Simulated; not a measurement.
# CsP2Pb: from a guess to a relaxed structure, part 2 of 2

The task: take a trial cell of CsP2Pb to zero force and stress.

DFT PBE, scalar-relativistic, plane waves, PAW.

### 4 Variant: chi_scale 0.3, dr2_threshold 1.0e-05

input.yaml reads:

```yaml
crystal:
  lattice:
    - [4.68811796, 0.0, 0.0]
    - [0.0, 4.68811796, 0.0]
    - [0.0, 0.0, 6.63]
  atoms:
    - { symbol: Cs, position: [0.0, 0.0, 0.0] }
    - { symbol: P, position: [0.0, 0.0, 0.5] }
    - { symbol: P, position: [0.5, 0.5, 0.0] }
    - { symbol: Pb, position: [0.5, 0.5, 0.5] }
basis:
  ecutwfc: 420
kpoints:
  mp_grid: { grid: [10, 10, 8] }
hamiltonian:
  xc: pbe
scf:
  occupations: { method: gaussian, width: 0.1 }
  initial_density: { chi_scale: 0.3 }
  convergence: { dr2_threshold: 1.0e-05 }
output:
  forces: true
  eigenvalues: true
  stress: true
relax:
  adjacent_minimum: "off"
  f_tol: 0.01
  max_steps: 80
  cell: { stress_tol: 0.05 }
```

Run with:

```
$ dft run input.yaml --threads 1 --pin off --max-ram 2048MiB --backend cpu --events-out ev --progress --plain --runs-dir out
```

The log of the run, cut to the lines that bear on the results:

```text
Warning: scf.convergence.dr2_threshold = 1e-5 eV is looser than this run's default, which is 1e-7 eV or tighter. The error in the forces grows as the threshold's square root, so leave the key out unless less accurate forces are enough
Warning: relax.cell: scf.convergence.dr2_threshold = 1e-5 eV is looser than the 4e-10 eV advised for a relaxation that steers and ends on the stress (1e-10 eV for each atom of the cell: 4). What an SCF threshold leaves in a stress goes as its square root, and in the free energy as the [...]
Warning: RAYON_NUM_THREADS=1 ignored (pool sized by the plan → 1); use --threads N
[...]
Pseudopotentials: kind: paw
Pseudopotential: Cs, paw, valence charge 9, recommended cutoff 420 eV (normal), Cs.paw
Pseudopotential: P, paw, valence charge 5, recommended cutoff 420 eV (normal), P.paw
Pseudopotential: Pb, paw, valence charge 14, recommended cutoff 420 eV (normal), Pb.paw
Functional definition: PBE
[...]
Crystal: 4 atoms, lattice volume = 145.717 Å³
Basis set: ecut = 420 eV, 2839 PW (Γ), exchange–correlation on 64×64×90 points (8 copies of the dense FFT grid, shifted against one another)
[...]
Entropy (-TS):   -0.017276 eV (-4.319 meV/atom)
Fermi energy:    6.387195 eV
[...]
--- Forces (eV/Å), atoms counted from 1 ---
  atom   1  Cs    -0.00000000     0.00000000     0.00000000
  atom   2  P      0.00000000     0.00000000     0.00000000
  atom   3  P      0.00000000     0.00000000     0.00000000
  atom   4  Pb    -0.00000000     0.00000000     0.00000000
[...]
--- Stress (GPa, compression-positive) ---
       -0.011182       0.000000       0.000000
        0.000000      -0.011182       0.000000
        0.000000       0.000000      -0.011218
  P = ⅓ Tr σ = -0.0112 GPa (-0.112 kbar)
--- Band table (eV; the first three rows and the last of 105) ---
[... band rows left out ...]
[...]
--- Relaxed structure (5 steps of the walk, 5 accepted, 1 SCFs on fresh bases) ---
  F+E_penalty+E_count = -19085.97327693 eV   max|allowed force component| = 1.888e-29 eV/Å   (the final SCF, on the basis selected at the relaxed cell)
  cell:  # Å, volume = 122.1658 Å³
    - [4.437172781056538, -2.7023984170661052e-33, 0.0]
    - [-1.329751602048401e-33, 4.437172781056538, 0.0]
    - [0.0, 0.0, 6.204933448689814]
  atoms:
    - { symbol: Cs, position: [4.960872556845596e-36, -5.194059894619991e-36, 0.0] }
    - { symbol: P, position: [2.604802858569142e-35, -5.0987790469272274e-36, 0.49999999999999994] }
    - { symbol: P, position: [0.5, 0.5, 0.0] }
    - { symbol: Pb, position: [0.5, 0.5, 0.49999999999999994] }
```

Run time: 2.6 min. Hardware: 1 thread of Arm Neoverse V1, shared host; peak memory 0.56 GiB.

| run | ending | energy change | pressure (GPa) | gap (eV) | force (eV/Å) | cycles | time |
| --- | --- | --- | --- | --- | --- | --- | --- |
| step 3 | converged | 0 | 0.0 | 0.00 | 0.00 | - | 2.1 min |
| variant | converged | 0.0 meV/atom | 0.0 | 0.00 | 0.00 | - | 2.6 min |

With the changed start and convergence setting the energy agrees within 0.5 meV/atom.

### 5 Relaxation repeated from the relaxed cell

input.yaml reads:

```yaml
crystal:
  lattice:
    - [4.4375578935, 0.0, 0.0]
    - [0.0, 4.4375578935, 0.0]
    - [0.0, 0.0, 6.2038533299]
  atoms:
    - { symbol: Cs, position: [0.0, 0.0, 0.0] }
    - { symbol: P, position: [0.0, 0.0, 0.5] }
    - { symbol: P, position: [0.5, 0.5, 0.0] }
    - { symbol: Pb, position: [0.5, 0.5, 0.5] }
basis:
  ecutwfc: 420
kpoints:
  mp_grid: { grid: [10, 10, 8] }
hamiltonian:
  xc: pbe
scf:
  occupations: { method: gaussian, width: 0.1 }
output:
  forces: true
  stress: true
  eigenvalues: true
relax:
  adjacent_minimum: "off"
  f_tol: 0.01
  max_steps: 80
  cell: { stress_tol: 0.05 }
```

Run with:

```
$ dft run input.yaml --threads 1 --pin off --max-ram 2048MiB --backend cpu --events-out ev --progress --plain --runs-dir out
```

The log of the run, cut to the lines that bear on the results:

```text
Warning: RAYON_NUM_THREADS=1 ignored (pool sized by the plan → 1); use --threads N
[...]
Pseudopotentials: kind: paw
Pseudopotential: Cs, paw, valence charge 9, recommended cutoff 420 eV (normal), Cs.paw
Pseudopotential: P, paw, valence charge 5, recommended cutoff 420 eV (normal), P.paw
Pseudopotential: Pb, paw, valence charge 14, recommended cutoff 420 eV (normal), Pb.paw
Functional definition: PBE
[...]
Crystal: 4 atoms, lattice volume = 122.166 Å³
Basis set: ecut = 420 eV, 2421 PW (Γ), exchange–correlation on 60×60×90 points (8 copies of the dense FFT grid, shifted against one another)
Bands: 21, of which v1, the nominal top of the filled ones, is band 17 counted from 1 (16 counted from 0)
Symmetry: 16 space group operations
Space group: P4/mmm (ITA 123), of the structure as read, at distance tolerance 5.0e-5 Å
k-points: 105 of 800
[...]
  atom   2  P     -0.00000000     0.00000000     0.00000000
  atom   3  P      0.00000000     0.00000000     0.00000000
  atom   4  Pb     0.00000000     0.00000000     0.00000000
[...]
--- Stress (GPa, compression-positive) ---
       -0.015222       0.000000       0.000000
        0.000000      -0.015222       0.000000
        0.000000       0.000000      -0.001721
  P = ⅓ Tr σ = -0.0107 GPa (-0.107 kbar)
--- Band table (eV; the first three rows and the last of 105) ---
[... band rows left out ...]
[...]
--- Relaxed structure (1 steps of the walk, 1 accepted, 1 SCFs on fresh bases) ---
  F+E_penalty+E_count = -19085.97327601 eV   max|allowed force component| = 9.269e-30 eV/Å   (the final SCF, on the basis selected at the relaxed cell)
  cell:  # Å, volume = 122.1658 Å³
    - [4.4375578935, 0.0, 0.0]
    - [0.0, 4.4375578935, 0.0]
    - [0.0, 0.0, 6.2038533299]
  atoms:
    - { symbol: Cs, position: [0.0, 0.0, 0.0] }
    - { symbol: P, position: [0.0, 0.0, 0.49999999999999994] }
    - { symbol: P, position: [0.5, 0.5, 0.0] }
    - { symbol: Pb, position: [0.5, 0.5, 0.49999999999999994] }
```

Run time: 46 s. Hardware: 1 thread of Arm Neoverse V1, shared host; peak memory 0.54 GiB.

Relaxation path:

| step | E - E(step 1) (eV/cell) | largest force component (eV/Å) | pressure (GPa) | volume (Å³) |
| --- | --- | --- | --- | --- |
| 1 | 0.0000 | 0.0000 | -0.01 | 122.17 |
| 2 | 0.0000 | 0.0000 | -0.01 | 122.17 |

Step 1 is the start. Step 2 repeats the geometry before it on a plane-wave basis chosen anew for that cell, so its energy need not be comparable with the rows above.

|  | before | after | change |
| --- | --- | --- | --- |
| a (Å) | 4.438 | 4.438 | 0.0 % |
| b (Å) | 4.438 | 4.438 | 0.0 % |
| c (Å) | 6.204 | 6.204 | 0.0 % |
| volume (Å³/atom) | 30.54 | 30.54 | 0.0 % |
| shortest distance (Å) | 3.102 | 3.102 | 0.0 % |
| space group (0.01 Å) | P4/mmm | P4/mmm | same |

The run keeps the 16 symmetry operations of the start, so it could not have lowered the symmetry.

### 6 Results

What follows sums up all 2 parts. Changes of volume or cell count from the first structure of part 1.

| quantity | value |
| --- | --- |
| symmetry at the end (tolerance 0.05 Å) | space group P4/mmm (No. 123) |
| conventional cell | a = 4.438 Å, b = 4.438 Å, c = 6.204 Å, α = 90.00°, β = 90.00°, γ = 90.00° |
| volume | 30.54 Å³/atom |
| energy over the elements, black P | +0.64 eV/atom |
| gap on the mesh | none (metal) |

**Reading.** The space group P4/mmm (No. 123) is kept, and the volume per atom shrinks by 16.2 % from the first guess. With a positive formation energy it can't be a ground state. No finished test with a distortion of lower symmetry is shown, so the end may be a saddle point. Spin-orbit coupling is left out for Pb.
